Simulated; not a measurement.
# IrO: magnetic order and moments

This session on IrO sets out to relax the cell, then find which magnetic order is lowest.

Method: DFT r2SCAN, scalar-relativistic, plane waves, PAW.

6 further runs of the same task are left out: 6 that didn't finish. Runs told in other sessions of the task aren't counted.

## 1. The starting structure

The structure is hexagonal, space group P6_3/mmc (No. 194). The conventional cell has a = 2.920 Å, b = 2.920 Å, c = 4.526 Å, α = 90.00°, β = 90.00°, γ = 120.00°. Around Ir (site symmetry -3m) lie 6 O at 2.03 Å and 2 Ir at 2.26 Å. O (site symmetry -6m2) has 6 Ir at 2.03 Å in its first shell of neighbours.

Coordinates:

```xyz
4
Lattice="2.9202 0.0000 0.0000 -1.4601 2.5290 0.0000 0.0000 0.0000 4.5263" Properties=species:S:1:pos:R:3 pbc="T T T"
Ir    0.0000    0.0000    0.0000
Ir    0.0000    0.0000    2.2631
O     0.0000    1.6860    1.1316
O     1.4601    0.8430    3.3947
```

This is a hypothetical structure, made by putting the elements on a prototype's sites.

## 2. Quick check of gap, pressure and forces

Input file input.yaml:

```yaml
crystal:
  lattice:
    - [2.9201847343, 0.0, 0.0]
    - [-1.4600923672, 2.5289541637, 0.0]
    - [0.0, 0.0, 4.5262863382]
  atoms:
    - { symbol: Ir, position: [0.0, 0.0, 0.0], spin: 1.0 }
    - { symbol: Ir, position: [0.0, 0.0, 0.5], spin: 1.0 }
    - { symbol: O, position: [0.3333333333, 0.6666666667, 0.25] }
    - { symbol: O, position: [0.6666666667, 0.3333333333, 0.75] }
basis:
  ecutwfc: 500
kpoints:
  mp_grid: { grid: [6, 6, 4] }
hamiltonian:
  xc: r2scan
scf:
  occupations: { method: gaussian, width: 0.1 }
  lower_state_search: "off"
output:
  forces: true
  stress: true
  eigenvalues: true
  populations: true
magnetization:
  spin_polarized: true
```

Run with:

```sh
$ dft run input.yaml --threads 1 --pin off --max-ram 2560MiB --backend cpu --events-out ev --progress --plain --runs-dir out
```

What it wrote, shortened:

```text
Warning: RAYON_NUM_THREADS=1 ignored (pool sized by the plan → 1); use --threads N
[...]
Pseudopotentials: kind: paw
Pseudopotential: Ir, paw, valence charge 17, recommended cutoff 500 eV (meta_gga), Ir.paw
Pseudopotential: O, paw, valence charge 6, recommended cutoff 500 eV (meta_gga), O.paw
Functional definition: r2SCAN
[...]
Crystal: 4 atoms, lattice volume = 33.427 Å³
Basis set: ecut = 500 eV, 857 PW (Γ), exchange–correlation on 96×96×144 points (64 copies of the dense FFT grid, shifted against one another)
Bands: 29, of which v1, the nominal top of the filled ones, is band 23 counted from 1 (22 counted from 0)
Symmetry: 24 space group operations
Space group: P63/mmc (ITA 194), of the structure as read, at distance tolerance 3.2e-5 Å
Magnetic group: BNS 194.263 (UNI 1493), of the structure as read, at distance tolerance 3.2e-5 Å
k-points: 21 of 144
[...]
WARN: the starting moments were not kept: the SCF closed with an absolute magnetisation of 1.2e-5 μB, where they sum to 2 μB in size (2 sites). That is at most 0.1 of that sum. Measured as dr2_m measures the in/out step, that magnetisation stands 3.0e-11 eV from none, at or under the [...]
Free energy (F): -25019.759786 eV
[...]
E sigma→0 (E₀):  -25019.754879 eV
Entropy (-TS):   -0.009815 eV (-2.454 meV/atom)
Fermi energy:    28.242772 eV
[...]
--- Forces (eV/Å), atoms counted from 1 ---
  atom   1  Ir    -0.00000000     0.00000000    -0.00000000
  atom   2  Ir     0.00000000     0.00000000     0.00000000
  atom   3  O      0.00000000    -0.00000000     0.00000000
  atom   4  O      0.00000000     0.00000000     0.00000000
[...]
--- Stress (GPa, compression-positive) ---
      157.001607      -0.000000       0.000000
       -0.000000     157.001607       0.000000
        0.000000       0.000000     269.652639
  P = ⅓ Tr σ = 194.5520 GPa (1945.520 kbar)
--- Band table (eV; the first three rows and the last of 42) ---
[...]
--- Löwdin populations: 4 sites ---
  site symbol       q [e]    m [muB]
     0     Ir     16.2356     0.0000
     1     Ir     16.2356     0.0000
     2      O      6.6539     0.0000
     3      O      6.6539     0.0000
  spilling = 0.004804 (of n_electrons = 46.000000)
```

It took 31 s on 1 thread of Intel Xeon at 2.50GHz (Skylake/Cascade Lake), shared host; peak memory 0.43 GiB.

Site by site:

```
atom  Löwdin electrons
 Ir1             16.24
 Ir2             16.24
  O3              6.65
  O4              6.65
```

The Löwdin counts miss 0.22 of the 46 electrons, which the atomic orbitals do not span, so they are no charges.

The probe gives pressure 194.6 GPa, largest force 0.00 eV/Å, gap on this mesh none (metal). Stress or forces are large, so a loose relaxation on a coarse mesh comes first.

## 3. A loose first relaxation

Input file input.yaml:

```yaml
crystal:
  lattice:
    - [2.9201847343, 0.0, 0.0]
    - [-1.4600923672, 2.5289541637, 0.0]
    - [0.0, 0.0, 4.5262863382]
  atoms:
    - { symbol: Ir, position: [0.0, 0.0, 0.0] }
    - { symbol: Ir, position: [0.0, 0.0, 0.5] }
    - { symbol: O, position: [0.3333333333, 0.6666666667, 0.25] }
    - { symbol: O, position: [0.6666666667, 0.3333333333, 0.75] }
basis:
  ecutwfc: 500
kpoints:
  mp_grid: { grid: [6, 6, 4] }
hamiltonian:
  xc: r2scan
scf:
  occupations: { method: gaussian, width: 0.1 }
output:
  forces: true
  stress: true
  eigenvalues: true
relax:
  adjacent_minimum: "off"
  f_tol: 0.05
  max_steps: 80
  cell: { stress_tol: 0.5 }
```

Run with:

```sh
$ dft run input.yaml --threads 1 --pin off --max-ram 2560MiB --backend cpu --events-out ev --progress --plain --runs-dir out
```

What it wrote:

```text
Warning: RAYON_NUM_THREADS=1 ignored (pool sized by the plan → 1); use --threads N
Engine: dft, x86_64-unknown-linux-gnu
[... 4 set-up lines as earlier in the session ...]
  parameter k0 = 0.174
  parameter k1 = 0.065
  parameter a1 = 4.9479
  exchange = r2scan_x(k0 = k0, k1 = k1, a1 = a1)
  correlation = r2scan_c
Crystal: 4 atoms, lattice volume = 33.427 Å³
Basis set: ecut = 500 eV, 857 PW (Γ), exchange–correlation on 96×96×144 points (64 copies of the dense FFT grid, shifted against one another)
Bands: 28, of which v1, the nominal top of the filled ones, is band 23 counted from 1 (22 counted from 0)
[... 2 set-up lines as earlier in the session ...]
k-points: 21 of 144
Non-local potential: Ir, projectors of the file, l = 0: 3, l = 1: 2, l = 2: 2, l = 3: 1
Non-local potential: O, projectors of the file, l = 0: 2, l = 1: 2, l = 2: 1
PAW form: soft (Blöchl's): semilocal exchange-correlation on the pseudo side does not see the compensation charge
PAW frozen core: Ir, regenerated for the run's functional (the file was generated under x = pbe(κ = 0.804, μ = 0.2195149727645171), c = pbe(β = 0.06672455060314922))
PAW frozen core: O, regenerated for the run's functional (the file was generated under x = pbe(κ = 0.804, μ = 0.2195149727645171), c = pbe(β = 0.06672455060314922))
PAW one-centre angular grid: Ir, 590 points (default); XC on 160 Gauss nodes
PAW one-centre angular grid: O, 302 points (default); XC on 160 Gauss nodes
Initial density: superposition of atomic densities (neutral atoms: chi_scale 0, normalization atom), corrected by the library's trained network
Initial wavefunctions: pseudopotential atomic-orbital guess
Functional: x = r2scan, c = r2scan; τ floored in thin density (d = 2e-4 eV/Å³)
SCF iter   1: F=—  HF=-25019.439926 eV  |F-HF|=—  |Δ(HF+E_count)|=         —  Δρ=3.50e-2  dr2=1.36e-1  dr2_τ=5.75e-1  ethr=1.77e-3  ⟨swp⟩=5.7  Hψ=2375  notcnv=0
preconditioner: auto → Kerker (q_TF=auto, 2.877 Å⁻¹)  [metal: Δε(μ)=0.100 eV  Ē_g=12.619 eV  σ=0.100 eV  W_gap=0.48  n_scr=22 (ndim 8)  ℏωp=35.2 eV  f_vac=0.000  D(μ)=1.93/eV (n_scr^D=22)]
SCF iter   2: F=—  HF=-25019.758596 eV  |F-HF|=—  |Δ(HF+E_count)|=   3.19e-1  Δρ=2.18e-2  dr2=6.64e-2  dr2_τ=3.60e-3  ethr=2.95e-4  ⟨swp⟩=2.8  Hψ=1254  notcnv=0  defer=8
SCF iter   3: F=—  HF=-25019.762581 eV  |F-HF|=—  |Δ(HF+E_count)|=   3.98e-3  Δρ=8.91e-3  dr2=1.70e-2  dr2_τ=4.27e-3  ethr=1.44e-4  ⟨swp⟩=2.0  Hψ=991  notcnv=0  defer=8
SCF iter   4: F=—  HF=-25019.759581 eV  |F-HF|=—  |Δ(HF+E_count)|=   3.00e-3  Δρ=3.13e-3  dr2=1.55e-3  dr2_τ=2.11e-4  ethr=3.70e-5  ⟨swp⟩=2.2  Hψ=817  notcnv=0  defer=8
SCF iter   5: F=—  HF=-25019.759754 eV  |F-HF|=—  |Δ(HF+E_count)|=   1.73e-4  Δρ=7.31e-4  dr2=1.42e-4  dr2_τ=1.91e-5  ethr=3.38e-6  ⟨swp⟩=2.0  Hψ=894  notcnv=0  defer=8
SCF iter   6: F=—  HF=-25019.759801 eV  |F-HF|=—  |Δ(HF+E_count)|=   4.74e-5  Δρ=1.97e-4  dr2=8.27e-6  dr2_τ=5.78e-7  ethr=3.08e-7  ⟨swp⟩=2.7  Hψ=970  notcnv=0  defer=8
SCF iter   7: F=—  HF=-25019.759787 eV  |F-HF|=—  |Δ(HF+E_count)|=   1.49e-5  Δρ=7.65e-5  dr2=1.24e-6  dr2_τ=1.13e-7  ethr=1.80e-8  ⟨swp⟩=2.4  Hψ=913  notcnv=0  defer=8
SCF iter   8: F=-25019.759786 eV  HF=-25019.759786 eV  |F-HF|=3.28e-8  |Δ(HF+E_count)|=   1.08e-7  Δρ=1.92e-5  dr2=7.58e-8  dr2_τ=5.82e-9  ethr=2.17e-10  ⟨swp⟩=5.3  Hψ=2567  notcnv=0
SCF 1 converged in 8 iterations: F = -25019.759786 eV  dr2 = 7.58e-8
relax step   1: F+E_penalty+E_count = -25019.75978638 eV  Δ(F+E_penalty+E_count) = +0.000e0 eV  max|allowed force component| = 7.633e-17 eV/Å  Δτ_max = 0.0000 Å  P = +194.552 GPa  Ω = 33.427 Å³  (8 SCF iters, dr2 threshold 1.00e-7 eV, accepted)
Crystal: 4 atoms, lattice volume = 37.052 Å³
Basis set: ecut = 500 eV, 965 PW (Γ), exchange–correlation on 96×96×144 points (64 copies of the dense FFT grid, shifted against one another)
Initial density: handed on by an earlier stage of this run
Initial wavefunctions: those handed on with the density
iter 1 solved again at ethr=1.98e-4 eV; its pass at ethr=3.10e-3 eV (dr2=9.12e-2 eV) is discarded
SCF iter   1: F=—  HF=-25022.578866 eV  |F-HF|=—  |Δ(HF+E_count)|=         —  Δρ=1.43e-2  dr2=9.48e-2  dr2_τ=1.31e0  ethr=1.98e-4  ⟨swp⟩=1.1  Hψ=2822  notcnv=0
preconditioner: auto → Resta (q_TF=auto, 2.828 Å⁻¹)  ε∞=9.7  [insulator: Δε(μ)=0.134 eV  Ē_g=11.343 eV  σ=0.100 eV  W_gap=0.61  n_scr=22 (ndim 8)  ℏωp=33.4 eV  f_vac=0.000  D(μ)=3.30/eV (n_scr^D=36)  ε∞_Penn≈9.7]
SCF iter   2: F=—  HF=-25023.319964 eV  |F-HF|=—  |Δ(HF+E_count)|=   7.41e-1  Δρ=1.36e-2  dr2=5.08e-2  dr2_τ=6.05e-3  ethr=1.98e-4  ⟨swp⟩=2.0  Hψ=1135  notcnv=0
preconditioner: auto → Kerker (q_TF=auto, 2.828 Å⁻¹)  [metal: Δε(μ)=0.055 eV  Ē_g=11.390 eV  σ=0.100 eV  W_gap=0.30  n_scr=22 (ndim 8)  ℏωp=33.4 eV  f_vac=0.000  D(μ)=3.10/eV (n_scr^D=34)]
SCF iter   3: F=—  HF=-25023.310103 eV  |F-HF|=—  |Δ(HF+E_count)|=   9.86e-3  Δρ=4.75e-3  dr2=9.89e-3  dr2_τ=1.18e-3  ethr=1.10e-4  ⟨swp⟩=2.0  Hψ=1037  notcnv=0  defer=2
SCF iter   4: F=—  HF=-25023.309743 eV  |F-HF|=—  |Δ(HF+E_count)|=   3.60e-4  Δρ=3.07e-3  dr2=2.01e-3  dr2_τ=2.92e-4  ethr=2.15e-5  ⟨swp⟩=2.2  Hψ=926  notcnv=0  defer=2
SCF iter   5: F=—  HF=-25023.309406 eV  |F-HF|=—  |Δ(HF+E_count)|=   3.38e-4  Δρ=6.65e-4  dr2=1.30e-4  dr2_τ=1.62e-5  ethr=4.37e-6  ⟨swp⟩=2.2  Hψ=830  notcnv=0  defer=2
SCF iter   6: F=—  HF=-25023.309415 eV  |F-HF|=—  |Δ(HF+E_count)|=   8.72e-6  Δρ=2.12e-4  dr2=1.06e-5  dr2_τ=1.42e-6  ethr=2.83e-7  ⟨swp⟩=2.4  Hψ=945  notcnv=0  defer=2
SCF iter   7: F=—  HF=-25023.309416 eV  |F-HF|=—  |Δ(HF+E_count)|=   1.48e-6  Δρ=5.10e-5  dr2=6.04e-7  dr2_τ=1.18e-7  ethr=2.30e-8  ⟨swp⟩=2.5  Hψ=884  notcnv=0  defer=2
SCF iter   8: F=-25023.309416 eV  HF=-25023.309416 eV  |F-HF|=4.20e-9  |Δ(HF+E_count)|=   4.17e-8  Δρ=6.78e-6  dr2=1.27e-8  dr2_τ=1.23e-9  ethr=8.70e-10  ⟨swp⟩=5.6  Hψ=2285  notcnv=0
SCF 2 converged in 8 iterations: F = -25023.309416 eV  dr2 = 1.27e-8
relax step   2: F+E_penalty+E_count = -25023.30941595 eV  Δ(F+E_penalty+E_count) = -3.550e0 eV  max|allowed force component| = 3.701e-17 eV/Å  Δτ_max = 0.0000 Å  P = +105.258 GPa  Ω = 37.052 Å³  energy of the carried Pulay correction = -4.746e-3 eV  (8 SCF iters, dr2 threshold 4.00e-7 eV, accepted)
Crystal: 4 atoms, lattice volume = 41.326 Å³
Basis set: ecut = 500 eV, 1087 PW (Γ), exchange–correlation on 96×96×144 points (64 copies of the dense FFT grid, shifted against one another)
iter 1 solved again at ethr=3.39e-4 eV; its pass at ethr=3.10e-3 eV (dr2=1.56e-1 eV) is discarded
SCF iter   1: F=—  HF=-25024.527577 eV  |F-HF|=—  |Δ(HF+E_count)|=         —  Δρ=1.67e-2  dr2=1.58e-1  dr2_τ=1.33e0  ethr=3.39e-4  ⟨swp⟩=1.0  Hψ=2784  notcnv=0
preconditioner: auto → Kerker (q_TF=auto, 2.777 Å⁻¹)  [metal: Δε(μ)=0.038 eV  Ē_g=10.203 eV  σ=0.100 eV  W_gap=0.21  n_scr=22 (ndim 8)  ℏωp=31.6 eV  f_vac=0.002  D(μ)=5.97/eV (n_scr^D=98)]
SCF iter   2: F=—  HF=-25025.319598 eV  |F-HF|=—  |Δ(HF+E_count)|=   7.92e-1  Δρ=1.47e-2  dr2=6.27e-2  dr2_τ=1.36e-2  ethr=3.39e-4  ⟨swp⟩=2.1  Hψ=1088  notcnv=0
SCF iter   3: F=—  HF=-25025.309593 eV  |F-HF|=—  |Δ(HF+E_count)|=   1.00e-2  Δρ=6.11e-3  dr2=1.58e-2  dr2_τ=8.81e-4  ethr=1.36e-4  ⟨swp⟩=2.1  Hψ=896  notcnv=0  defer=5
SCF iter   4: F=—  HF=-25025.307854 eV  |F-HF|=—  |Δ(HF+E_count)|=   1.74e-3  Δρ=2.87e-3  dr2=2.68e-3  dr2_τ=2.81e-4  ethr=3.43e-5  ⟨swp⟩=2.0  Hψ=970  notcnv=0  defer=5
SCF iter   5: F=—  HF=-25025.307576 eV  |F-HF|=—  |Δ(HF+E_count)|=   2.78e-4  Δρ=9.33e-4  dr2=3.32e-4  dr2_τ=2.59e-5  ethr=5.83e-6  ⟨swp⟩=1.5  Hψ=636  notcnv=0  defer=5
SCF iter   6: F=—  HF=-25025.307574 eV  |F-HF|=—  |Δ(HF+E_count)|=   2.26e-6  Δρ=3.35e-4  dr2=3.58e-5  dr2_τ=2.61e-6  ethr=7.22e-7  ⟨swp⟩=1.6  Hψ=689  notcnv=0  defer=5
SCF iter   7: F=—  HF=-25025.307573 eV  |F-HF|=—  |Δ(HF+E_count)|=   1.26e-6  Δρ=4.92e-5  dr2=6.56e-7  dr2_τ=7.68e-8  ethr=7.79e-8  ⟨swp⟩=2.2  Hψ=817  notcnv=0  defer=5
SCF iter   8: F=-25025.307573 eV  HF=-25025.307573 eV  |F-HF|=2.43e-9  |Δ(HF+E_count)|=   1.65e-8  Δρ=4.26e-6  dr2=3.40e-9  dr2_τ=1.21e-9  ethr=8.70e-10  ⟨swp⟩=6.1  Hψ=2347  notcnv=0
SCF 3 converged in 8 iterations: F = -25025.307573 eV  dr2 = 3.40e-9
relax step   3: F+E_penalty+E_count = -25025.30757286 eV  Δ(F+E_penalty+E_count) = -1.998e0 eV  max|allowed force component| = 3.701e-17 eV/Å  Δτ_max = 0.0000 Å  P = +44.077 GPa  Ω = 41.326 Å³  energy of the carried Pulay correction = -9.740e-3 eV  (8 SCF iters, dr2 threshold 4.00e-7 eV, accepted)
[... 13 lines left out ...]
relax step   4: F+E_penalty+E_count = -25025.99723674 eV  Δ(F+E_penalty+E_count) = -6.897e-1 eV  max|allowed force component| = 2.544e-17 eV/Å  Δτ_max = 0.0000 Å  P = +8.352 GPa  Ω = 45.486 Å³  energy of the carried Pulay correction = -1.412e-2 eV  (8 SCF iters, dr2 threshold 4.00e-7 eV, accepted)
[... 12 lines left out ...]
relax step   5: F+E_penalty+E_count = -25026.03896019 eV  Δ(F+E_penalty+E_count) = -4.172e-2 eV  max|allowed force component| = 1.503e-16 eV/Å  Δτ_max = 0.0000 Å  P = +2.002 GPa  Ω = 46.230 Å³  energy of the carried Pulay correction = -1.492e-2 eV  (7 SCF iters, dr2 threshold 4.00e-7 eV, accepted)
[... 11 lines left out ...]
relax step   6: F+E_penalty+E_count = -25026.04071933 eV  Δ(F+E_penalty+E_count) = -1.759e-3 eV  max|allowed force component| = 4.626e-17 eV/Å  Δτ_max = 0.0000 Å  P = -0.235 GPa  Ω = 46.657 Å³  energy of the carried Pulay correction = -1.533e-2 eV  (6 SCF iters, dr2 threshold 4.00e-7 eV, accepted)
[... 11 lines left out ...]
relax step   7: F+E_penalty+E_count = -25026.07820826 eV  Δ(F+E_penalty+E_count) = -3.749e-2 eV  max|allowed force component| = 5.782e-17 eV/Å  Δτ_max = 0.0000 Å  P = +0.686 GPa  Ω = 46.657 Å³  stress off target by 1.52e0 GPa  SCF on the basis re-selected at this cell (its energy is not comparable with the rows above)  (6 SCF iters)
[... 11 lines left out ...]
relax step   8: F+E_penalty+E_count = -25026.07912377 eV  Δ(F+E_penalty+E_count) = -9.155e-4 eV  max|allowed force component| = 7.864e-17 eV/Å  Δτ_max = 0.0000 Å  P = +0.056 GPa  Ω = 46.708 Å³  energy of the carried Pulay correction = -6.492e-5 eV  (6 SCF iters, dr2 threshold 4.00e-7 eV, accepted)
iter 1 solved again at ethr=2.90e-8 eV; its pass at ethr=3.10e-3 eV (dr2=1.34e-5 eV) is discarded
SCF iter   1: F=—  HF=-25026.079223 eV  |F-HF|=—  |Δ(HF+E_count)|=         —  Δρ=2.16e-5  dr2=3.62e-8  dr2_τ=2.06e-7  ethr=2.90e-8  ⟨swp⟩=3.9  Hψ=3931  notcnv=0
preconditioner: auto → Kerker (q_TF=auto, 2.721 Å⁻¹)  [metal: Δε(μ)=0.036 eV  Ē_g=9.048 eV  σ=0.100 eV  W_gap=0.20  n_scr=22 (ndim 8)  ℏωp=29.8 eV  f_vac=0.000  D(μ)=6.83/eV (n_scr^D=110)]
SCF iter   2: F=—  HF=-25026.079220 eV  |F-HF|=—  |Δ(HF+E_count)|=   3.29e-6  Δρ=1.12e-5  dr2=1.07e-8  dr2_τ=7.02e-9  ethr=7.87e-11  ⟨swp⟩=2.2  Hψ=1038  notcnv=0
SCF iter   3: F=-25026.079220 eV  HF=-25026.079220 eV  |F-HF|=6.11e-10  |Δ(HF+E_count)|=   1.94e-8  Δρ=1.79e-6  dr2=8.71e-10  dr2_τ=1.65e-10  ethr=8.70e-12  ⟨swp⟩=5.5  Hψ=2189  notcnv=0
SCF 9 converged in 3 iterations: F = -25026.079220 eV  dr2 = 8.71e-10
relax step   9: F+E_penalty+E_count = -25026.07922010 eV  Δ(F+E_penalty+E_count) = -9.633e-5 eV  max|allowed force component| = 1.850e-17 eV/Å  Δτ_max = 0.0000 Å  P = +0.055 GPa  Ω = 46.708 Å³  stress off target by 2.14e-1 GPa  SCF on the basis re-selected at this cell (its energy is not comparable with the rows above)  (3 SCF iters)
basis re-selected at this cell: Δ(F+E_penalty+E_count) = -9.633e-5 eV, ΔP = -0.001 GPa vs the last step (what re-selecting the basis moved, of the pressure what is left beyond the Pulay correction that the steps carried, after the strain that the cell walked since its last selection, with what the two solves' SCF thresholds leave and, on support functions, any second-order correction that the steps lacked; it is no measure of the basis error at this ecutwfc). This SCF's stress stands 2.14e-1 GPa from its target on what of the cell is left free (relax.cell.stress_tol is 5.00e-1 GPa) and its largest allowed force component is 1.85e-17 eV/Å (relax.f_tol is 5.00e-2 eV/Å): within both
SCF converged after 3 iterations
Free energy (F): -25026.079220 eV
Harris-Foulkes:  -25026.079220 eV  (|F-HF|=6.11e-10)
Internal energy: -25026.045072 eV  (E = F + TS)
E sigma→0 (E₀):  -25026.062146 eV
Entropy (-TS):   -0.034148 eV (-8.537 meV/atom)
Fermi energy:    17.854880 eV
--- Per-component energies (eV) ---
  E_band       = -356.116848
  E_kinetic    = 1600.495670
  E_local      = -3201.475865  (includes V_loc(G=0)·N_el)
  E_nonlocal   = 247.786075
  E_hartree    = 1183.207244
  E_xc         = -653.057111
  E_vxc        = -869.886476  (∫ρ·V_xc dr)
  E_paw        = -18819.240599  (= ΣΔE_a)
  E_vpaw       = -552.980182  (= ΣTr[D̂ρ^β])
  E_aug_tail   = 0.001980  (compensation charges beyond the density's cutoff)
  E_vtau       = 53.526927  (kinetic-family band-sum trace: ∫τ·v_τ [+ j·A + Jᵃ·Aᵃ] dr)
  E_ewald      = -5383.064798
  E_core_change = -0.697669  (= ΣΔE_core)
  E_smearing   = -0.034148  (= −TS)
  E_closure    = 0.000000  (closes the sum)
  Σ components = -25026.079220   (vs F -25026.079220, Δ=0.00e0)
--- Forces (eV/Å), atoms counted from 1 ---
  atom   1  Ir     0.00000000     0.00000000     0.00000000
  atom   2  Ir    -0.00000000    -0.00000000    -0.00000000
  atom   3  O     -0.00000000     0.00000000     0.00000000
  atom   4  O      0.00000000     0.00000000     0.00000000
  max |Σ_I F_I| component: 8.41e-30 eV/Å
--- Stress (GPa, compression-positive) ---
       -0.024138      -0.000000       0.000000
       -0.000000      -0.024138       0.000000
        0.000000       0.000000       0.213835
  P = ⅓ Tr σ = 0.0552 GPa (0.552 kbar)
--- Band table (eV; the first three rows and the last of 21) ---
  k-point 0: bands = ["-76.3142", "-76.2825", "-33.1154", "-32.5748", "-32.5032", "-32.5032", "-32.4519", "-32.4519", "-4.2297", "-3.2403", "8.5444", "10.4753", "10.4753", "12.2440", "12.9493", "13.1018", "13.1018", "14.8343", "14.8343", "15.4213", "15.4213", "16.2939", "17.6084", "17.6084", "18.7279", "19.6949", "19.6949", "22.4327"]
  k-point 1: bands = ["-76.3095", "-76.2871", "-33.0383", "-32.6561", "-32.4958", "-32.4958", "-32.4595", "-32.4595", "-4.0931", "-3.3953", "8.9674", "10.7274", "10.7274", "11.5849", "12.4382", "12.4382", "13.2973", "15.0670", "15.0670", "15.8513", "15.8513", "17.4335", "17.4750", "17.5897", "17.5897", "19.3049", "19.3049", "21.3106"]
  k-point 2: bands = ["-76.2983", "-76.2983", "-32.8493", "-32.8493", "-32.4777", "-32.4777", "-32.4777", "-32.4777", "-3.7532", "-3.7532", "10.1052", "10.1052", "11.4382", "11.4382", "11.4382", "11.4382", "15.0986", "15.0986", "15.6317", "15.6317", "15.6317", "15.6317", "18.3438", "18.3438", "18.3438", "18.3438", "19.4230", "19.4230"]
  k-point 20: bands = ["-76.2931", "-76.2931", "-32.8287", "-32.8287", "-32.5612", "-32.5612", "-32.5587", "-32.5587", "-3.3478", "-3.3478", "9.9872", "9.9872", "10.6105", "10.6105", "10.8095", "10.8095", "15.6011", "15.6011", "16.0434", "16.0434", "17.0264", "17.0264", "17.3067", "17.3067", "20.2129", "20.2129", "23.9837", "23.9837"]
--- Relaxed structure (7 steps of the walk, 7 accepted, 2 SCFs on fresh bases) ---
  F+E_penalty+E_count = -25026.07922010 eV   max|allowed force component| = 1.850e-17 eV/Å   (the final SCF, on the basis selected at the relaxed cell)
  cell:  # Å, volume = 46.7082 Å³
    - [3.1771844860054825, 3.1408127853086884e-11, 0.0]
    - [-1.5885922430299413, 2.7515224773748477, 0.0]
    - [0.0, 0.0, 5.34291047357276]
  atoms:
    - { symbol: Ir, position: [-2.619054206258676e-35, 2.1815289890237382e-35, 1.418329730293594e-35] }
    - { symbol: Ir, position: [-2.3810692256384493e-35, 2.6574989502560413e-35, 0.49999999999999994] }
    - { symbol: O, position: [0.3333333333333333, 0.6666666666666666, 0.24999999999999997] }
    - { symbol: O, position: [0.6666666666666665, 0.33333333333333326, 0.7499999999999999] }
```

Wall time 66 s (1 thread of Intel Xeon at 2.50GHz (Skylake/Cascade Lake), shared host); peak memory 0.46 GiB.

Relaxation path:

```csv
step,energy from step 1 (eV/cell),largest force component (eV/Å),pressure (GPa),volume (Å³)
1,0.0000,0.0000,194.55,33.43
2,-3.5496,0.0000,105.26,37.05
3,-5.5478,0.0000,44.08,41.33
4,-6.2375,0.0000,8.35,45.49
5,-6.2792,0.0000,2.00,46.23
6,-6.2809,0.0000,-0.23,46.66
7,-6.3184,0.0000,0.69,46.66
8,-6.3193,0.0000,0.06,46.71
9,-6.3194,0.0000,0.06,46.71
```

Step 1 is the start. Steps 7, 9 each repeat the geometry before them on a plane-wave basis chosen anew, so the energy can jump there without any move.

|  | before | after | change |
| --- | --- | --- | --- |
| a (Å) | 2.920 | 3.177 | +8.8 % |
| b (Å) | 2.920 | 3.177 | +8.8 % |
| c (Å) | 4.526 | 5.343 | +18.0 % |
| volume (Å³/atom) | 8.36 | 11.68 | +39.7 % |
| shortest distance (Å) | 2.031 | 2.269 | +11.8 % |
| space group (0.01 Å) | P6_3/mmc | P6_3/mmc | same |

Forces and stress were held to the start's 24 operations: a distortion of lower symmetry was not tested.

(Continued in part 2 of 4.)
